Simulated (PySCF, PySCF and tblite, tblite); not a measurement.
# C5H9FO: conformers and averaged spectra, part 3 of 3

PySCF and tblite. Atoms count from 0.

### Step 15. Couplings, conformer 3: B3LYP/pcJ-1+pcSseg-1

Job settings and geometry (Å):

```
{"job": {"xc": "B3LYP", "basis": {"default": "pcSseg-1", "H": "pcJ-1", "F": "pcJ-1"}, "nuclei": ["H", "F", "P", "Si", "B"], "kind": "j"}, "charge": 0, "multiplicity": 1}
F      1.715019    -0.708859     1.361229
C      1.379791    -0.048821     0.190811
C      0.498852    -0.944754    -0.661434
C     -0.924459    -0.910007    -0.124430
C     -1.469580     0.521687    -0.231437
O     -0.437362     1.476855    -0.321732
C      0.615352     1.231195     0.564417
H      2.325442     0.177228    -0.328576
H      0.918480    -1.961586    -0.649352
H      0.526672    -0.587925    -1.702956
H     -0.905727    -1.242931     0.925526
H     -1.578937    -1.610172    -0.663984
H     -2.128731     0.753084     0.628673
H     -2.065933     0.646624    -1.147539
H      0.256682     1.101597     1.605578
H      1.266838     2.115729     0.543796
```

Standard output:

```text
coarse grid: 13184 points
cycle   1  E = -370.8185255315  dE =  8.159e-01  |g| = 7.475e-01  |ddm| = 3.058e+00
cycle   2  E = -370.7031751856  dE =  1.154e-01  |g| = 1.129e+00  |ddm| = 1.597e+00
cycle   3  E = -370.9151034008  dE = -2.119e-01  |g| = 9.619e-02  |ddm| = 1.082e+00
cycle   4  E = -370.9165157728  dE = -1.412e-03  |g| = 4.748e-02  |ddm| = 1.020e-01
cycle   5  E = -370.9169748867  dE = -4.591e-04  |g| = 8.878e-03  |ddm| = 4.228e-02
cycle   6  E = -370.9169868743  dE = -1.199e-05  |g| = 3.215e-03  |ddm| = 8.264e-03
cycle   7  E = -370.9169887102  dE = -1.836e-06  |g| = 5.073e-04  |ddm| = 2.698e-03
final grid: 127200 points
cycle   8  E = -370.9869661766  dE = -7.972e-05  |g| = 8.374e-03  |ddm| = 2.894e-02
cycle   9  E = -370.9869500220  dE =  1.615e-05  |g| = 1.270e-02  |ddm| = 1.458e-02
cycle  10  E = -370.9869802629  dE = -3.024e-05  |g| = 8.304e-04  |ddm| = 8.669e-03
cycle  11  E = -370.9869803695  dE = -1.066e-07  |g| = 3.470e-04  |ddm| = 9.534e-04
cycle  12  E = -370.9869803927  dE = -2.318e-08  |g| = 5.238e-05  |ddm| = 3.060e-04
cycle  13  E = -370.9869803931  dE = -4.402e-10  |g| = 2.364e-05  |ddm| = 5.762e-05
converged SCF energy = -370.9869803931

Indirect spin-spin couplings (Hz)
  i      j    bonds     total        FC       PSO       DSO        SD
  0 F    7 H    2     63.194    59.046     8.588    -0.832    -3.608
  0 F    8 H    3     22.218    21.247     1.169     0.366    -0.564
  0 F    9 H    3     41.848    43.228     0.683    -1.834    -0.230
  0 F   11 H    4      0.416     0.635     1.060    -1.129    -0.151
  0 F   12 H    5      0.789     0.777     0.780    -0.618    -0.149
  0 F   14 H    3     28.617    28.757    -0.229     0.991    -0.901
  0 F   15 H    3      7.314     7.023     1.462    -0.893    -0.278
  7 H    8 H    3      1.512     1.624     0.387    -0.499         -
  7 H    9 H    3      4.768     4.698    -0.457     0.527         -
  7 H   10 H    4     -0.726    -0.424     1.515    -1.816         -
  7 H   11 H    4      1.148     1.392     1.516    -1.760         -
  7 H   12 H    5     -0.190     0.105     1.473    -1.768         -
  7 H   13 H    5     -0.177     0.067     1.120    -1.364         -
  7 H   14 H    3      6.411     6.749     1.826    -2.164         -
  7 H   15 H    3      9.635     9.522    -0.574     0.687         -
  8 H    9 H    2    -15.780   -15.804     1.776    -1.752         -
  8 H   10 H    3      3.284     3.341     0.069    -0.126         -
  8 H   11 H    3      3.832     3.899     0.126    -0.193         -
  8 H   12 H    4      0.413     0.649     1.493    -1.728         -
  8 H   13 H    4     -0.739    -0.520     1.243    -1.462         -
  8 H   15 H    4     -0.470    -0.199     1.599    -1.871         -
  9 H   10 H    3     16.264    16.635     2.215    -2.586         -
  9 H   11 H    3      3.872     3.953     0.284    -0.365         -
  9 H   12 H    4     -0.761    -0.464     1.501    -1.798         -
  9 H   13 H    4     -0.179    -0.210    -0.516     0.547         -
  9 H   14 H    4     -0.578    -0.268     1.502    -1.812         -
  9 H   15 H    4     -0.474    -0.269     0.749    -0.955         -
 10 H   11 H    2    -15.096   -15.116     1.793    -1.774         -
 10 H   12 H    3     10.956    10.866    -0.584     0.673         -
 10 H   13 H    3     11.432    11.809     1.913    -2.289         -
 10 H   14 H    5      0.371     0.158    -1.421     1.634         -
 11 H   12 H    3      0.996     1.198     0.966    -1.167         -
 11 H   13 H    3     10.195    10.118    -0.383     0.460         -
 11 H   15 H    5     -0.571    -0.270     1.621    -1.922         -
 12 H   13 H    2    -12.083   -11.972     1.758    -1.869         -
 12 H   14 H    4      1.350     1.196    -1.127     1.282         -
 12 H   15 H    4     -0.752    -0.471     1.316    -1.596         -
 13 H   14 H    4     -0.984    -0.662     1.612    -1.934         -
 13 H   15 H    4      0.318     0.613     1.737    -2.032         -
 14 H   15 H    2    -14.201   -14.143     1.503    -1.561         -
```

It took 70 s on 1 thread of AMD EPYC, shared host; peak memory 0.96 GiB.

This run: HOMO -7.11 eV, LUMO 0.98 eV; dipole 1.10 D.

### Step 16. Boltzmann average: properties at PBE0/pcSseg-1

Job settings and geometry (Å):

```
{"job": {"study": "conf", "smiles": "F[C@H]1CCCOC1", "search": {"seed": 4848, "n_embed": 90, "ff_keep": 14, "window": 4.0, "nmax": 7, "temps": [180, 230, 298.15, 330, 400], "t_ref": 298.15, "order": 0.001, "geom": true}, "level": {"nmr": {"xc": "PBE0", "basis": "pcSseg-1"}, "sp": {"xc": "PBE0", "basis": "def2-TZVP"}, "j": {"xc": "B3LYP", "basis": {"default": "pcSseg-1", "H": "pcJ-1", "F": "pcJ-1"}, "nuclei": ["H", "F", "P", "Si", "B"], "top": 4}}, "kind": "conf"}, "charge": 0, "multiplicity": 1}
F      1.483072     2.104575    -0.237692
C      0.666755     1.130802     0.293805
C     -0.559628     0.939148    -0.573894
C     -1.355235    -0.266781    -0.082486
C     -0.446146    -1.478586     0.050447
O      0.655788    -1.207227     0.880421
C      1.455427    -0.167414     0.392144
H      0.369352     1.449816     1.309416
H     -0.213581     0.769272    -1.608816
H     -1.169943     1.855630    -0.582676
H     -2.188477    -0.490473    -0.767637
H     -1.798577    -0.048408     0.903742
H     -0.095110    -1.796943    -0.954257
H     -0.977303    -2.329040     0.502484
H      1.859227    -0.405090    -0.614824
H      2.306780    -0.050335     1.078412
```

Standard output:

```text
conformer  sym    E(xTB)   E(DFT)   G(298.15 K)  weight  dipole/D
    1     C1      0.000    0.000    0.000   0.5729    1.793
    2     C1      1.858    0.257    0.174   0.4269    2.487
    3     C1      3.653    4.885    4.665   0.0002    1.096

mean shielding (ppm) by class
class atoms           180 K      230 K   298.15 K      330 K      400 K
  0 F  0            389.648    389.583    389.531    389.515    389.487
  1 C  1             98.209     98.213     98.215     98.216     98.215
  2 C  2            152.462    152.524    152.572    152.588    152.617
  3 C  3            159.136    159.251    159.341     159.37     159.42
  4 C  4            116.072    116.054     116.04    116.037    116.034
  5 O  5            294.593    295.006    295.331    295.435    295.614
  6 C  6            112.316    112.343    112.363     112.37    112.383
  7 H  7             27.107      27.11     27.112     27.113     27.113
  8 H  8              29.72       29.7     29.684     29.679     29.671
  9 H  9             29.502     29.525     29.543     29.549     29.557
 10 H  10            29.644     29.622     29.605     29.599     29.591
 11 H  11            29.978     29.992     30.004     30.007     30.012
 12 H  12            27.924       27.9     27.881     27.876     27.866
 13 H  13            27.747     27.763     27.775     27.778     27.784
 14 H  14            27.893     27.861     27.836     27.828     27.817
 15 H  15            27.563     27.588     27.607     27.612     27.621
```

It took 7.8 min on 1 thread of AMD EPYC, shared host. This counts the runs that the step sums up.

The search (ETKDG and KDG, MMFF94s, GFN2-xTB) embedded 90 structures, kept 5 distinct ones after the force field and 5 after xTB; 3 were carried on (window 4.0 kcal/mol at the search's own energies). Energies: PBE0/def2-TZVP with D3(BJ).

Conformer by conformer (298 K):

| no. | group | mirror pair | ΔE xTB | ΔE DFT | ΔG | weight (%) | μ (D) | A, B, C (GHz) |
| --- | --- | --- | --- | --- | --- | --- | --- | --- |
| 1 | C1 | no | 0.00 | 0.00 | 0.00 | 57.3 | 1.79 | 4.57, 2.31, 1.67 |
| 2 | C1 | no | 1.86 | 0.26 | 0.17 | 42.7 | 2.49 | 3.80, 2.75, 2.06 |
| 3 | C1 | no | 3.65 | 4.88 | 4.67 | 0.0 | 1.10 | 4.25, 2.47, 1.90 |

Energies in kcal/mol. ΔG holds xTB vibrations and rotation, symmetry numbers and mirror pairs.

Weights (%) by temperature:

| no. | 180 K | 230 K | 298 K | 330 K | 400 K |
| --- | --- | --- | --- | --- | --- |
| 1 | 62.3 | 59.5 | 57.3 | 56.6 | 55.5 |
| 2 | 37.7 | 40.5 | 42.7 | 43.3 | 44.3 |
| 3 | 0.0 | 0.0 | 0.0 | 0.0 | 0.2 |

How the weights hang on the way they are made:

| scheme | 1 | 2 | 3 | mean μ (D) |
| --- | --- | --- | --- | --- |
| DFT free energy | 57 | 43 | 0 | 2.09 |
| DFT energy, symmetry counted | 61 | 39 | 0 | 2.07 |
| DFT energy alone | 61 | 39 | 0 | 2.07 |
| xTB energy, symmetry counted | 96 | 4 | 0 | 1.82 |
| xTB free energy | 95 | 5 | 0 | 1.82 |
| lowest conformer only | 100 | 0 | 0 | 1.79 |
| equal weights | 33 | 33 | 33 | 1.79 |
| conformers found from three starts alone | 0 | 100 | 0 | 2.49 |

Shifts against references run at the same level (13C TMS 184.4, 17O H2O 334.6, 1H TMS 31.27, 19F CFCl3 177.2 ppm of shielding), by class of atoms, at 298 K:

| atoms | environment | no. 1 | no. 2 | no. 3 | average |
| --- | --- | --- | --- | --- | --- |
| C1 | sp3 CH bonded to F | 86.2 | 86.1 | 88.0 | 86.2 |
| C6 | sp3 CH2 bonded to O | 72.4 | 71.5 | 69.1 | 72.0 |
| C4 | sp3 CH2 bonded to O | 68.1 | 68.7 | 65.2 | 68.4 |
| C2 | sp3 CH2 in a ring | 32.8 | 30.6 | 26.2 | 31.8 |
| C3 | sp3 CH2 in a ring | 26.8 | 22.7 | 17.8 | 25.1 |
| H7 | hydrogen on an sp3 CH bonded to F | 4.20 | 4.10 | 4.77 | 4.16 |
| H15 | hydrogen on an sp3 CH2 bonded to O | 4.03 | 3.16 | 4.02 | 3.66 |
| H13 | hydrogen on an sp3 CH2 bonded to O | 3.73 | 3.18 | 3.70 | 3.49 |
| H14 | hydrogen on an sp3 CH2 bonded to O | 2.94 | 4.09 | 3.11 | 3.43 |
| H12 | hydrogen on an sp3 CH2 bonded to O | 3.02 | 3.88 | 3.69 | 3.39 |
| H9 | hydrogen on an sp3 CH2 in a ring | 2.08 | 1.25 | 1.59 | 1.72 |
| H10 | hydrogen on an sp3 CH2 in a ring | 1.32 | 2.11 | 1.74 | 1.66 |
| H8 | hydrogen on an sp3 CH2 in a ring | 1.27 | 2.00 | 1.74 | 1.58 |
| H11 | hydrogen on an sp3 CH2 in a ring | 1.48 | 0.97 | 1.27 | 1.26 |
| F0 | fluorine on an sp3 carbon | -213.3 | -211.0 | -208.3 | -212.3 |
| O5 | ether oxygen | 45.5 | 30.8 | 13.7 | 39.2 |

Couplings (Hz, B3LYP/pcJ-1+pcSseg-1; one pair named for each class), from conformers that hold 100 % of the weight:

| pair | bonds | no. 1 | no. 2 | no. 3 | average |
| --- | --- | --- | --- | --- | --- |
| F0–H7 | 2 | 56.7 | 54.1 | 63.2 | 55.6 |
| H10–H11 | 2 | -15.2 | -14.8 | -15.1 | -15.0 |
| H8–H9 | 2 | -13.7 | -15.4 | -15.8 | -14.4 |
| H14–H15 | 2 | -12.3 | -14.2 | -14.2 | -13.1 |
| H12–H13 | 2 | -13.0 | -12.9 | -12.1 | -12.9 |
| F0–H9 | 3 | 4.7 | 39.4 | 41.9 | 19.5 |
| F0–H15 | 3 | 0.5 | 37.4 | 7.3 | 16.2 |
| F0–H8 | 3 | 11.7 | 10.4 | 22.2 | 11.1 |
| H8–H11 | 3 | 14.9 | 2.8 | 3.8 | 9.8 |
| H11–H12 | 3 | 13.2 | 1.9 | 1.0 | 8.4 |
| H9–H10 | 3 | 3.5 | 14.9 | 16.3 | 8.3 |
| H7–H8 | 3 | 11.5 | 3.7 | 1.5 | 8.2 |
| F0–H14 | 3 | 3.6 | 13.7 | 28.6 | 7.9 |
| F0–H10 | 4 | 3.2 | 0.6 | 0.0 | 2.1 |
| H9–H15 | 4 | 2.1 | 0.9 | -0.5 | 1.6 |
| H8–H14 | 4 | 0.0 | 2.6 | 0.0 | 1.1 |
| F0–H11 | 4 | -1.9 | 0.2 | 0.4 | -1.0 |
| H7–H10 | 4 | -0.8 | -0.9 | -0.7 | -0.9 |
| H9–H13 | 4 | 1.4 | 0.0 | -0.2 | 0.8 |
| H8–H12 | 4 | 0.0 | 1.9 | 0.4 | 0.8 |
| H13–H14 | 4 | -0.7 | -0.8 | -1.0 | -0.8 |

Effective distances for nuclear Overhauser effects, ⟨r⁻⁶⟩^(−1/6) over all pairs of two classes (Å): H8···H9 1.77; H10···H11 1.77; H12···H13 1.78; H14···H15 1.79; H7···H15 2.44; H7···H9 2.46; H10···H12 2.47; H11···H13 2.47.

### Step 17. Results

What follows sums up all 3 parts.

| quantity | value |
| --- | --- |
| conformers | 3; the first in weight is no. 1 (C1), 57 % at 298 K |
| root-mean-square dipole | 2.12 D |
| averaged 13C shifts (PBE0/pcSseg-1) | 86.2, 72.0, 68.4, 31.8, 25.1 ppm |
| averaged 1H shifts (PBE0/pcSseg-1) | 4.16, 3.66, 3.49, 3.43, 3.39, 1.72, 1.66, 1.58, 1.26 ppm |
| averaged 19F shifts (PBE0/pcSseg-1) | -212.3 ppm |

What this shows: Conformer 1 leads with 57 % at 298 K, and its share goes from 62 % at 180 K to 56 % at 400 K. Among conformers over 5 %, H14 differs by 1.15 ppm, while the average moves by 0.08 ppm from 180 to 400 K. Among vicinal couplings, F0–H9 differs most between the conformers listed (4.7 for no. 1, 39.4 for no. 2, 41.9 for no. 3; average 19.5 Hz).
